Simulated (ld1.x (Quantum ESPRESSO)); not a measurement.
# A TM potential for Cm, from input to tests

Do these settings give a usable potential? It is generated, then checked for transferability, scattering, ghosts and hardness.

Program: ld1.x (Quantum ESPRESSO) 7.5. Reference atom: PBE, scalar-relativistic, spherical and spin-unpolarised. All values are calculated.

### Step 1. The design

The settings as typed:

```
element                 : curium (Cm, Z = 96)
type                    : norm-conserving Troullier–Martins (Kleinman–Bylander form)
frozen core             : [Rn]
valence charge          : 10
reference configuration : 5f7 6d1 7s2 7p0
partial waves           : 7p (bound, empty): rc 3.05 bohr; 6d (bound): rc 2.75 bohr; 5f (bound): rc 1.05 bohr; 7s (bound): rc 2.80 bohr
local potential         : the s channel
core correction         : not asked for
```

An earlier all-electron run gives the scale for the radii.

All-electron outer shells of the reference configuration (PBE, scalar-relativistic, ld1.x):

| shell | level (eV) | outermost node (bohr) | outermost maximum (bohr) |
| --- | --- | --- | --- |
| 6s | -56.05 | 0.72 | 1.23 |
| 6p | -25.95 | 0.82 | 1.49 |
| 5f | -6.80 | 0.40 | 0.91 |
| 7s | -4.53 | 1.60 | 3.23 |
| 6d | -2.01 | 0.98 | 2.25 |
| 7p | -1.11 | 2.06 | 4.82 |

### Step 2. The generation run

Contents of Cm.in:

```
 &input
   title='Cm', zed=96., rel=1, dft='PBE', iswitch=3,
   config='[Rn] 5f7 6d1 7s2 7p0',
   nld=4, rlderiv=3.30, eminld=-2.0, emaxld=5.0, deld=0.02
 /
 &inputp
   pseudotype=2, tm=.true., lloc=0,
   nlcc=.false.,
   file_pseudopw='Cm.UPF', file_wfcaegen='ae.wfc', file_wfcncgen='nc.wfc', file_beta='beta', file_chi='chi'
 /
4
7P  2  1   0.00   0.00  3.05  3.05  0.0
6D  3  2   1.00   0.00  2.75  2.75  0.0
5F  4  3   7.00   0.00  1.05  1.05  0.0
7S  1  0   2.00   0.00  2.80  2.80  0.0
 &test
   configts(1)='5f7 6d1 7s2 7p0'
 /
```

Command:

```bash
$ ld1.x < Cm.in > Cm.out
```

What the program wrote to Cm.out (without the banner and most projector matrices):

```text
     Program LD1 v.7.5
     --------------------------- All-electron run ----------------------------

     Cm
     scalar relativistic calculation

     atomic number is 96.00
     dft =PBE   lsd =0 sic =0 latt =0  beta=0.20 tr2=1.0E-14
     Exchange-correlation= PBE
                           (   1   4   3   4   0   0   0)
     mesh =1295 r(mesh) = 100.54967 a.u. xmin = -7.00 dx = 0.01250
     1 Ry =  13.60569312 eV, c = 137.03599908

     n l     nl                  e(Ry)          e(Ha)          e(eV)
     1 0     1S 1( 2.00)     -9480.2851     -4740.1425   -128985.8495
     2 0     2S 1( 2.00)     -1802.1916      -901.0958    -24520.0662
     2 1     2P 1( 6.00)     -1471.7735      -735.8868    -20024.4991
     3 0     3S 1( 2.00)      -461.4382      -230.7191     -6278.1860
     3 1     3P 1( 6.00)      -370.7350      -185.3675     -5044.1065
     4 0     4S 1( 2.00)      -120.7101       -60.3550     -1642.3446
     4 1     4P 1( 6.00)       -91.1636       -45.5818     -1240.3438
     3 2     3D 1(10.00)      -297.6655      -148.8328     -4049.9459
     5 0     5S 1( 2.00)       -27.5122       -13.7561      -374.3226
     5 1     5P 1( 6.00)       -18.1903        -9.0951      -247.4914
     4 2     4D 1(10.00)       -63.3729       -31.6865      -862.2323
     6 0     6S 1( 2.00)        -4.1198        -2.0599       -56.0523
     5 2     5D 1(10.00)        -8.8965        -4.4482      -121.0430
     4 3     4F 1(14.00)       -34.5674       -17.2837      -470.3137
     6 1     6P 1( 6.00)        -1.9073        -0.9536       -25.9496
     5 3     5F 1( 7.00)        -0.4998        -0.2499        -6.7995
     6 2     6D 1( 1.00)        -0.1475        -0.0737        -2.0065
     7 0     7S 1( 2.00)        -0.3327        -0.1663        -4.5265
     7 1     7P 1( 0.00)        -0.0818        -0.0409        -1.1125

     final scf error:  4.9E-15 reached in  34 iterations

     Etot =  -62451.317556 Ry,  -31225.658778 Ha, -849693.461798 eV

     Ekin =   75031.873197 Ry,   37515.936599 Ha, 1020860.641167 eV
     Encl = -159527.234796 Ry,  -79763.617398 Ha,-2170478.601395 eV
     Eh   =   23064.046772 Ry,   11532.023386 Ha,  313802.342558 eV
     Exc  =   -1020.002730 Ry,    -510.001365 Ha,  -13877.844128 eV

     normalization and overlap integrals

     s(1S/1S) =  1.000000  <r> =   0.0128  <r2> =    0.0002  r(max) =   0.0075
     s(2S/2S) =  1.000000  <r> =   0.0536  <r2> =    0.0034  r(max) =   0.0450
     s(2P/2P) =  1.000000  <r> =   0.0506  <r2> =    0.0031  r(max) =   0.0392
     s(3S/3S) =  1.000000  <r> =   0.1385  <r2> =    0.0220  r(max) =   0.1285
     s(3P/3P) =  1.000000  <r> =   0.1439  <r2> =    0.0240  r(max) =   0.1318
     s(4S/4S) =  1.000000  <r> =   0.2986  <r2> =    0.1006  r(max) =   0.2860
     s(4P/4P) =  1.000000  <r> =   0.3237  <r2> =    0.1189  r(max) =   0.3082
     s(3D/3D) =  1.000000  <r> =   0.1312  <r2> =    0.0201  r(max) =   0.1079
     s(5S/5S) =  1.000000  <r> =   0.6128  <r2> =    0.4196  r(max) =   0.5831
     s(5P/5P) =  1.000000  <r> =   0.6923  <r2> =    0.5377  r(max) =   0.6526
     s(4D/4D) =  1.000000  <r> =   0.3351  <r2> =    0.1291  r(max) =   0.3082
     s(6S/6S) =  1.000000  <r> =   1.3433  <r2> =    2.0162  r(max) =   1.2345
     s(5D/5D) =  1.000000  <r> =   0.8043  <r2> =    0.7343  r(max) =   0.7303
     s(4F/4F) =  1.000000  <r> =   0.3275  <r2> =    0.1250  r(max) =   0.2653
     s(6P/6P) =  1.000000  <r> =   1.6819  <r2> =    3.1899  r(max) =   1.4891
     s(5F/5F) =  1.000000  <r> =   1.2305  <r2> =    1.8751  r(max) =   0.9145
     s(6D/6D) =  1.000000  <r> =   3.2064  <r2> =   12.6184  r(max) =   2.2494
     s(7S/7S) =  1.000000  <r> =   3.8264  <r2> =   16.6147  r(max) =   3.2322
     s(7P/7P) =  1.000000  <r> =   5.9891  <r2> =   41.5126  r(max) =   4.8218

     ------------------------ End of All-electron run ------------------------

     --------------------- Generating NC pseudopotential ---------------------

      Generating local pot.: lloc=0, matching radius rcloc =   2.8000

      Wfc   7P  rcut= 3.036  Using Troullier-Martins method

      Wfc   6D  rcut= 2.747  Using Troullier-Martins method

      Wfc   5F  rcut= 1.063  Using Troullier-Martins method

     ------------------- End of pseudopotential generation -------------------

     [... the all-electron block is printed once more ...]


     Computing logarithmic derivative in   3.29340
     Computing logarithmic derivative in   3.29340
     Computing the partial wave expansion
       no projector for channel:   0
     R is outside the sphere for l=    1 j= 0.00
     R is outside the sphere for l=    2 j= 0.00
     R is outside the sphere for l=    3 j= 0.00

     ---------------------- Testing the pseudopotential ----------------------

     Cm
     scalar relativistic calculation

     atomic number is 96.00   valence charge is 10.00
     dft =PBE   lsd =0 sic =0 latt =0  beta=0.20 tr2=1.0E-14
     mesh =1295 r(mesh) = 100.54967 xmin = -7.00 dx = 0.01250

     n l     nl             e AE (Ry)        e PS (Ry)    De AE-PS (Ry)
     4 3     5F   1( 7.00)       -0.49976       -0.49956       -0.00020
     3 2     6D   1( 1.00)       -0.14747       -0.14747       -0.00000
     1 0     7S   1( 2.00)       -0.33269       -0.33269        0.00000
     2 1     7P   1( 0.00)       -0.08176       -0.08176       -0.00000

     eps = 9.7E-15  iter = 23

     Etot =  -62451.317556 Ry,  -31225.658778 Ha, -849693.461798 eV
     Etotps =   -53.473930 Ry,     -26.736965 Ha,    -727.549878 eV

     Ekin =     109.071277 Ry,      54.535638 Ha,    1483.990318 eV
     Encl =     -88.203765 Ry,     -44.101883 Ha,   -1200.073359 eV
     Ehrt =      51.876955 Ry,      25.938478 Ha,     705.821936 eV
     Ecxc =      -9.196809 Ry,      -4.598405 Ha,    -125.128961 eV
     Epseu=    -117.021588 Ry,     -58.510794 Ha,   -1592.159811 eV

     ---------------------- End of pseudopotential test ----------------------
```

It took 2.9 s on 1 thread of Neoverse-V1, shared host. (Generation and the later configuration tests together.)

All-electron and pseudo partial waves u(r) = r·R(r), from the program's wave files:

```tsv
r (bohr)	6d AE	6d PS
0.152	0.0155	0.0010
0.305	0.1305	0.0082
0.458	-0.1218	0.0267
0.610	-0.2532	0.0595
0.762	-0.2069	0.1076
0.915	-0.0672	0.1697
1.068	0.0941	0.2414
1.220	0.2398	0.3166
1.372	0.3583	0.3896
1.525	0.4483	0.4555
1.678	0.5120	0.5095
1.830	0.5537	0.5494
1.982	0.5785	0.5754
2.135	0.5903	0.5888
2.288	0.5924	0.5919
2.440	0.5874	0.5873
2.592	0.5774	0.5774
2.745	0.5638	0.5638
2.898	0.5478	0.5478
3.050	0.5303	0.5303
3.202	0.5118	0.5118
3.355	0.4926	0.4926
3.508	0.4730	0.4730
3.660	0.4535	0.4535
3.812	0.4340	0.4340
3.965	0.4146	0.4146
```

### Step 3. Testing the new file in other configurations

Contents of Cm.test.in:

```
 &input
   title='Cm', zed=96., rel=1, dft='PBE', iswitch=2,
   config='[Rn] 5f7 6d1 7s2 7p0'
 /
 &test
   file_pseudo='Cm.UPF', nconf=8,
   configts(1)='5f7 6d1 7s2 7p0',
   configts(2)='5f7 6d1 7s1 7p0',
   configts(3)='5f7 6d1 7s0 7p0',
   configts(4)='5f7 6d0 7s0 7p0',
   configts(5)='5f7 6d1 7s0 7p1',
   configts(6)='5f7 6d1 7s1.5 7p0',
   configts(7)='5f7 6d0 7s2 7p1',
   configts(8)='5f7 6d1 7s1 7p1'
 /
```

Command:

```bash
$ ld1.x < Cm.test.in > Cm.test.out
```

Cm.test.out, the pseudopotential blocks, each with the warnings that came before it:

```text
     BEWARE! Errors in PS-KS equations
     ---------------------- Testing the pseudopotential ----------------------

     Cm
     scalar relativistic calculation

     atomic number is 96.00   valence charge is 10.00
     dft =PBE   lsd =0 sic =0 latt =0  beta=0.20 tr2=1.0E-14
     mesh =1295 r(mesh) = 100.54967 xmin = -7.00 dx = 0.01250

     n l     nl             e AE (Ry)        e PS (Ry)    De AE-PS (Ry)
     4 3     5F   1( 7.00)       -0.49976       -0.49956       -0.00020
     3 2     6D   1( 1.00)       -0.14747       -0.14747       -0.00000
     1 0     7S   1( 2.00)       -0.33269       -0.33269        0.00000
     2 1     7P   1( 0.00)       -0.08176       -0.08176       -0.00000

     eps = 8.7E-15  iter = 23

     Etot =  -62451.317564 Ry,  -31225.658782 Ha, -849693.461907 eV
     Etotps =   -53.473930 Ry,     -26.736965 Ha,    -727.549875 eV

     Ekin =     109.071276 Ry,      54.535638 Ha,    1483.990315 eV
     Encl =     -88.203765 Ry,     -44.101882 Ha,   -1200.073357 eV
     Ehrt =      51.876955 Ry,      25.938478 Ha,     705.821933 eV
     Ecxc =      -9.196809 Ry,      -4.598405 Ha,    -125.128961 eV
     Epseu=    -117.021587 Ry,     -58.510794 Ha,   -1592.159805 eV

     ---------------------- End of pseudopotential test ----------------------

     ---------------------- Testing the pseudopotential ----------------------

     Cm
     [...]
     n l     nl             e AE (Ry)        e PS (Ry)    De AE-PS (Ry)
     4 3     5F   1( 7.00)       -0.97118       -0.96807       -0.00311
     3 2     6D   1( 1.00)       -0.57550       -0.57351       -0.00199
     1 0     7S   1( 1.00)       -0.72665       -0.72287       -0.00378
     2 1     7P   1( 0.00)       -0.40269       -0.40064       -0.00205

     eps = 3.1E-15  iter = 17

     Etot =  -62450.792676 Ry,  -31225.396338 Ha, -849686.320443 eV
     Etotps =   -52.949946 Ry,     -26.474973 Ha,    -720.420713 eV
     dEtot_ae =       0.524888 Ry
     dEtot_ps =       0.523984 Ry,   Delta E=       0.000904 Ry

     [...]
     ---------------------- End of pseudopotential test ----------------------

     ---------------------- Testing the pseudopotential ----------------------

     Cm
     [...]
     n l     nl             e AE (Ry)        e PS (Ry)    De AE-PS (Ry)
     4 3     5F   1( 7.00)       -1.51824       -1.51331       -0.00493
     3 2     6D   1( 1.00)       -1.06752       -1.05469       -0.01284  !
     1 0     7S   1( 0.00)       -1.16813       -1.14629       -0.02184  !
     2 1     7P   1( 0.00)       -0.77348       -0.75964       -0.01384  !

     eps = 4.1E-16  iter = 11

     Etot =  -62449.849555 Ry,  -31224.924777 Ha, -849673.488621 eV
     Etotps =   -52.017748 Ry,     -26.008874 Ha,    -707.737516 eV
     dEtot_ae =       1.468009 Ry
     dEtot_ps =       1.456182 Ry,   Delta E=       0.011828 Ry

     [...]
     ---------------------- End of pseudopotential test ----------------------

     ---------------------- Testing the pseudopotential ----------------------

     Cm
     [...]
     n l     nl             e AE (Ry)        e PS (Ry)    De AE-PS (Ry)
     4 3     5F   1( 7.00)       -2.25652       -2.28266        0.02614  !
     3 2     6D   1( 0.00)       -1.69873       -1.67237       -0.02636  !
     1 0     7S   1( 0.00)       -1.71064       -1.67066       -0.03998  !
     2 1     7P   1( 0.00)       -1.22140       -1.20338       -0.01801  !

     eps = 1.3E-15  iter =  7

     Etot =  -62448.472429 Ry,  -31224.236214 Ha, -849654.751864 eV
     Etotps =   -50.658921 Ry,     -25.329460 Ha,    -689.249732 eV
     dEtot_ae =       2.845136 Ry
     dEtot_ps =       2.815009 Ry,   Delta E=       0.030127 Ry

     [...]
     ---------------------- End of pseudopotential test ----------------------

     ---------------------- Testing the pseudopotential ----------------------

     Cm
     [...]
     n l     nl             e AE (Ry)        e PS (Ry)    De AE-PS (Ry)
     4 3     5F   1( 7.00)       -1.08260       -1.07449       -0.00810  !
     3 2     6D   1( 1.00)       -0.66032       -0.65213       -0.00818  !
     1 0     7S   1( 0.00)       -0.79360       -0.78377       -0.00983  !
     2 1     7P   1( 1.00)       -0.45970       -0.45794       -0.00175

     eps = 7.5E-15  iter = 20

     Etot =  -62450.463695 Ry,  -31225.231848 Ha, -849681.844425 eV
     Etotps =   -52.625458 Ry,     -26.312729 Ha,    -716.005830 eV
     dEtot_ae =       0.853869 Ry
     dEtot_ps =       0.848472 Ry,   Delta E=       0.005398 Ry

     [...]
     ---------------------- End of pseudopotential test ----------------------

     ---------------------- Testing the pseudopotential ----------------------

     Cm
     [...]
     n l     nl             e AE (Ry)        e PS (Ry)    De AE-PS (Ry)
     4 3     5F   1( 7.00)       -0.72443       -0.72264       -0.00179
     3 2     6D   1( 1.00)       -0.35216       -0.35174       -0.00042
     1 0     7S   1( 1.50)       -0.52300       -0.52210       -0.00090
     2 1     7P   1( 0.00)       -0.23465       -0.23424       -0.00041

     eps = 6.5E-15  iter = 22

     Etot =  -62451.104406 Ry,  -31225.552203 Ha, -849690.561736 eV
     Etotps =   -53.260812 Ry,     -26.630406 Ha,    -724.650257 eV
     dEtot_ae =       0.213159 Ry
     dEtot_ps =       0.213118 Ry,   Delta E=       0.000041 Ry

     [...]
     ---------------------- End of pseudopotential test ----------------------

     ---------------------- Testing the pseudopotential ----------------------

     Cm
     [...]
     n l     nl             e AE (Ry)        e PS (Ry)    De AE-PS (Ry)
     4 3     5F   1( 7.00)       -0.69333       -0.70576        0.01243  !
     3 2     6D   1( 0.00)       -0.27773       -0.27316       -0.00457
     1 0     7S   1( 2.00)       -0.43213       -0.42980       -0.00233
     2 1     7P   1( 1.00)       -0.14302       -0.14345        0.00043

     eps = 3.2E-15  iter = 34

     Etot =  -62451.218355 Ry,  -31225.609178 Ha, -849692.112097 eV
     Etotps =   -53.376677 Ry,     -26.688339 Ha,    -726.226690 eV
     dEtot_ae =       0.099209 Ry
     dEtot_ps =       0.097252 Ry,   Delta E=       0.001957 Ry

     [...]
     ---------------------- End of pseudopotential test ----------------------

     ---------------------- Testing the pseudopotential ----------------------

     Cm
     [...]
     n l     nl             e AE (Ry)        e PS (Ry)    De AE-PS (Ry)
     4 3     5F   1( 7.00)       -0.61502       -0.61273       -0.00229
     3 2     6D   1( 1.00)       -0.23493       -0.23327       -0.00166
     1 0     7S   1( 1.00)       -0.40347       -0.40163       -0.00184
     2 1     7P   1( 1.00)       -0.13297       -0.13332        0.00034

     eps = 6.5E-15  iter = 23

     Etot =  -62451.056844 Ry,  -31225.528422 Ha, -849689.914621 eV
     Etotps =   -53.213962 Ry,     -26.606981 Ha,    -724.012836 eV
     dEtot_ae =       0.260721 Ry
     dEtot_ps =       0.259968 Ry,   Delta E=       0.000753 Ry

     [...]
     ---------------------- End of pseudopotential test ----------------------
```

The tests as a table, with energies relative to 5f7 6d1 7s2 7p0.

| valence configuration | charge | ΔE all-electron (eV) | error AE − PS (meV) |
| --- | --- | --- | --- |
| 5f7 6d1 7s1 7p0 | +1 | 7.141 | +12 |
| 5f7 6d1 7s0 7p0 | +2 | 19.973 | +161 |
| 5f7 6d0 7s0 7p0 | +3 | 38.710 | +410 |
| 5f7 6d1 7s0 7p1 | +1 | 11.617 | +73 |
| 5f7 6d1 7s1.5 7p0 | +0.5 | 2.900 | +0.6 |
| 5f7 6d0 7s2 7p1 | 0 | 1.350 | +27 |
| 5f7 6d1 7s1 7p1 | 0 | 3.547 | +10 |

### Step 4. Does it scatter like the atom?

Taken from the files of the generation run. The phase is arctan(r·u′/u) with u = r·R, unwrapped, with energies in Ry. A pole is an energy at which the radial function vanishes at the test radius. The pseudo phase is shifted by a multiple of π to meet the all-electron one at the reference energy. Levels narrower than the energy grid can be missing from the poles. The last column is the largest difference on the grid between −1 and +1 Ry.

| channel | radius (bohr) | reference (Ry) | poles AE | poles PS | window around the reference with phases within 0.05 rad (Ry) | largest difference near zero (rad) |
| --- | --- | --- | --- | --- | --- | --- |
| s | 3.29 | -0.33 | 1.33 | 1.10, 3.84 | below 1.4 | 0.027 |
| p | 3.29 | -0.08 | -1.82, 2.85 | 1.86 | -1.3 to 0.3 | 0.306 |
| d | 3.29 | -0.15 | 0.48 | 0.51 | below 1.5 | 0.015 |
| f | 3.29 | -0.50 | -0.47, 3.07 | -0.46, 4.84 | below 0.3 | 0.216 |

Phases (rad) along the scan:

```tsv
E (Ry)	p AE	p PS	d AE	d PS
-2.00	0.365	-1.780	1.340	1.342
-1.52	-1.737	-1.807	1.297	1.298
-1.04	-1.821	-1.850	1.210	1.213
-0.56	-1.912	-1.923	0.926	0.930
-0.08	-2.088	-2.088	-0.954	-0.954
0.40	-2.638	-2.738	-1.536	-1.530
0.88	-3.923	-4.201	-1.685	-1.670
1.36	-4.412	-4.576	-1.804	-1.768
1.84	-4.573	-4.708	-2.001	-1.894
2.32	-4.654	-4.788	-2.670	-2.159
2.80	-4.708	-4.862	-4.047	-3.051
3.28	-4.751	-4.953	-4.436	-4.105
3.76	-4.792	-5.113	-4.567	-4.415
4.24	-4.840	-5.538	-4.636	-4.537
4.72	-4.908	-6.708	-4.681	-4.603
```

### Step 5. Cutoff and ghost test in a Bessel basis

A separate test, outside the generator: the pseudo-atom's Hamiltonian at the reference potential is diagonalised in spherical Bessel functions j_l(qr) that vanish at 20 bohr, with q² up to the cutoff.

All-electron valence levels (Ry): 7p -0.0818, 6d -0.1475, 5f -0.4998, 7s -0.3327. The lowest levels of each channel (Ry) by cutoff; the last column sums, over occupied levels, occupation times the distance from the level at 400 Ry. A positive value at high cutoff is not a bound level.

```tsv
cutoff (Ry)	p #1	p #2	d #1	f #1	s #1	Σ f·Δε (mRy)
8	-4.1681	-0.0509	-0.1324	0.0958	-0.3308	4186.8
21	-8.4504	-0.0805	-0.1474	0.0958	-0.3326	4168.2
45	-8.8409	-0.0817	-0.1475	0.0957	-0.3327	4167.8
80	-8.8455	-0.0817	-0.1475	-0.1358	-0.3327	2547.4
140	-8.8462	-0.0817	-0.1475	-0.4880	-0.3327	81.5
180	-8.8462	-0.0817	-0.1475	-0.4991	-0.3327	3.7
200	-8.8462	-0.0817	-0.1475	-0.4996	-0.3327	0.8
260	-8.8463	-0.0817	-0.1475	-0.4996	-0.3327	0.3
400	-8.8463	-0.0817	-0.1475	-0.4997	-0.3327	0.0
```

The sum stays within 10 mRy from 180 Ry and within 1 mRy from 200 Ry. The sum leaves out empty levels, which can need more. Ghost test: ghost state, bound below the all-electron valence or empty levels of the same l: p at -120.4 eV.

### Step 6. What came out

| quantity | value |
| --- | --- |
| cutoffs for 10 and 1 mRy, occupied levels | 180 Ry and 200 Ry |
| bound ghosts | p at -120.36 eV |
| largest test error (AE − PS) | +410 meV, for 5f7 6d0 7s0 7p0 |
| largest phase difference near zero energy, channels read | 0.306 rad |

What this shows: A bound ghost (p) makes it unfit for use: electrons can fall into a state that the atom doesn't have. By total energies transferability is poor: the largest error is 410 meV on 38.7 eV, for 5f7 6d0 7s0 7p0. By its cutoff, 180 Ry for the looser tolerance, it is very hard. The slowest occupied level is 5f: taken alone it needs 180 Ry to come within 1 mRy, against 12 Ry for 6d. Near zero energy the largest phase difference among the channels read is 0.31 rad, in the p channel. All of this concerns the isolated atom, not yet a solid.
